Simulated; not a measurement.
# CH2BF3O (SMILES OC(F)B(F)F): HF/3-21G

Aim: the vertical ionisation energy of CH2BF3O at HF/3-21G, from 2 runs. 

The calculation is run with an electronic-structure code.

97 further runs of the same task are left out: 97 set aside as unsound or not needed. Runs told in other sessions of the task aren't counted.

### 1 Starting point

CH2BF3O has 8 atoms, charge 0, and is taken as a singlet. As SMILES, `OC(F)B(F)F`. The shape is that of a PBE0-D4/def2-TZVP optimisation. This is one conformer, not always the lowest.

Bond lengths: O1–C2 1.380 Å, C2–F3 1.386 Å, C2–B4 1.595 Å, B4–F5 1.314 Å, B4–F6 1.309 Å, O1–H7 0.962 Å, C2–H8 1.100 Å. Angles: O1–C2–F3 110.6°, O1–C2–B4 107.3°, F3–C2–B4 110.4°, C2–B4–F5 119.4°, C2–B4–F6 122.0°, F5–B4–F6 118.6°, O1–C2–H8 111.6°, F3–C2–H8 105.5°, B4–C2–H8 111.5°, C2–O1–H7 109.7°.

### 2 The energy at HF/3-21G

File molecule.yaml:

```yaml
crystal:
  periodic: [false, false, false]
  atoms:
    - {symbol: O, position_ang: [-0.197300, -1.323900, 0.466200]}
    - {symbol: C, position_ang: [0.446500, -0.164100, 0.086400]}
    - {symbol: F, position_ang: [1.166700, 0.362800, 1.146700]}
    - {symbol: B, position_ang: [-0.673500, 0.866000, -0.392200]}
    - {symbol: F, position_ang: [-1.258000, 0.689100, -1.556000]}
    - {symbol: F, position_ang: [-1.023000, 1.898300, 0.333000]}
    - {symbol: H, position_ang: [0.445400, -2.033100, 0.566400]}
    - {symbol: H, position_ang: [1.185400, -0.352200, -0.706200]}
basis:
  gaussian:
    orbitals: 3-21G.json
accuracy: high
output:
  orbitals: {seedname: orbitals}
hamiltonian:
  xc: hf
total_charge: 0
```

The basis set 3-21G is read from a file made from the Basis Set Exchange's data (not shown).

The run is started by

```
$ dft run molecule.yaml --threads 1 --pin off --max-ram 3480MiB --events-out events.jsonl --progress --plain --runs-dir runs
```

The program printed:

```text
Warning: RAYON_NUM_THREADS=1 ignored (pool sized by the plan → 1); use --threads N
Functional definition: HF
  name "HF"
  exchange = exact_x
  correlation = 0
1291 factors; integrals over basis functions are off by at most 7.6e-9 eV
mean field evaluation 1: about -11823.6227 eV, gradient 4.0e1 eV
mean field evaluation 2: about -11824.0286 eV, gradient 4.1e1 eV
mean field evaluation 4: about -11827.4249 eV, gradient 2.4e0 eV
mean field evaluation 8: about -11827.4679 eV, gradient 1.3e-1 eV
mean field evaluation 16: about -11827.4680 eV, gradient 2.4e-8 eV
mean field -11827.46801848 eV, -434.6514327335 hartree, gradient 2.4e-8 eV, S^2 0.000000; 0 other end points of the search recorded, 0 dependent functions left out
reference -11827.46801848 eV, -434.6514327335 hartree; 24, 24 occupied and 34, 34 virtual orbitals, 1291 factors
Total energy: -11827.46801848 eV, -434.6514327335 hartree
```

Run time: 0.95 s. Hardware: 1 thread of Arm Neoverse V2, shared host; peak memory 0.13 GiB.

### 3 The doublet cation, same level

File in.yaml:

```yaml
crystal:
  periodic: [false, false, false]
  atoms:
    - symbol: O
      position_ang: [-0.197300, -1.323900, 0.466200]
    - symbol: C
      position_ang: [0.446500, -0.164100, 0.086400]
    - symbol: F
      position_ang: [1.166700, 0.362800, 1.146700]
    - symbol: B
      position_ang: [-0.673500, 0.866000, -0.392200]
    - symbol: F
      position_ang: [-1.258000, 0.689100, -1.556000]
    - symbol: F
      position_ang: [-1.023000, 1.898300, 0.333000]
    - symbol: H
      position_ang: [0.445400, -2.033100, 0.566400]
    - symbol: H
      position_ang: [1.185400, -0.352200, -0.706200]
basis:
  gaussian:
    orbitals: 3-21G.json
total_charge: 1
magnetization:
  spin_polarized: true
  initial_magnetization: 1
hamiltonian:
  xc: hf
accuracy: high
output: {orbitals: {seedname: orbitals}}
```

The basis set 3-21G is read from a file made from the Basis Set Exchange's data (not shown).

The run is started by

```
$ dft run in.yaml --threads 1 --pin off --max-ram 3480MiB --events-out events.jsonl --progress --plain --runs-dir runs
```

The program printed:

```text
Warning: RAYON_NUM_THREADS=1 ignored (pool sized by the plan → 1); use --threads N
[... 4 set-up lines as earlier in the session ...]
1289 factors; integrals over basis functions are off by at most 7.6e-9 eV
mean field evaluation 1: about -11808.9623 eV, gradient 4.0e1 eV
mean field evaluation 2: about -11808.9621 eV, gradient 4.0e1 eV
mean field evaluation 4: about -11815.0039 eV, gradient 2.2e0 eV
mean field evaluation 8: about -11815.0816 eV, gradient 5.7e-1 eV
mean field evaluation 16: about -11816.1931 eV, gradient 1.1e-1 eV
mean field evaluation 32: about -11814.9510 eV, gradient 2.3e0 eV
mean field evaluation 64: about -11813.7208 eV, gradient 1.7e1 eV
mean field evaluation 96: about -11814.3860 eV, gradient 1.2e0 eV
mean field -11816.19315824 eV, -434.2370892618 hartree, gradient 5.7e-8 eV, S^2 0.759578; 1 other end points of the search recorded, 0 dependent functions left out
reference -11816.19315824 eV, -434.2370892618 hartree; 24, 23 occupied and 34, 35 virtual orbitals, 1289 factors
Total energy: -11816.19315824 eV, -434.2370892618 hartree
```

Run time: 4.2 s. Hardware: 1 thread of Arm Neoverse V2, shared host; peak memory 0.17 GiB.

### 4 Results

At HF/3-21G:

```
                                          quantity          value
                     singlet CH2BF3O: total energy  -434.65143 Eh
                      singlet CH2BF3O: HOMO energy      -13.26 eV
                      singlet CH2BF3O: LUMO energy        3.82 eV
                    singlet CH2BF3O: HOMO–LUMO gap       17.08 eV
                      doublet cation: total energy  -434.23709 Eh
doublet cation: HOMO energy (highest over α and β)      -20.81 eV
 doublet cation: LUMO energy (lowest over α and β)       -8.84 eV
                              doublet cation: ⟨S²⟩          0.760
vertical ionisation energy (to the doublet cation)      11.275 eV
```

What this shows: The vertical ionisation energy comes to 11.27 eV (260 kcal/mol). The negative HOMO energy of the first species, 13.26 eV, lies 1.99 eV above that difference.
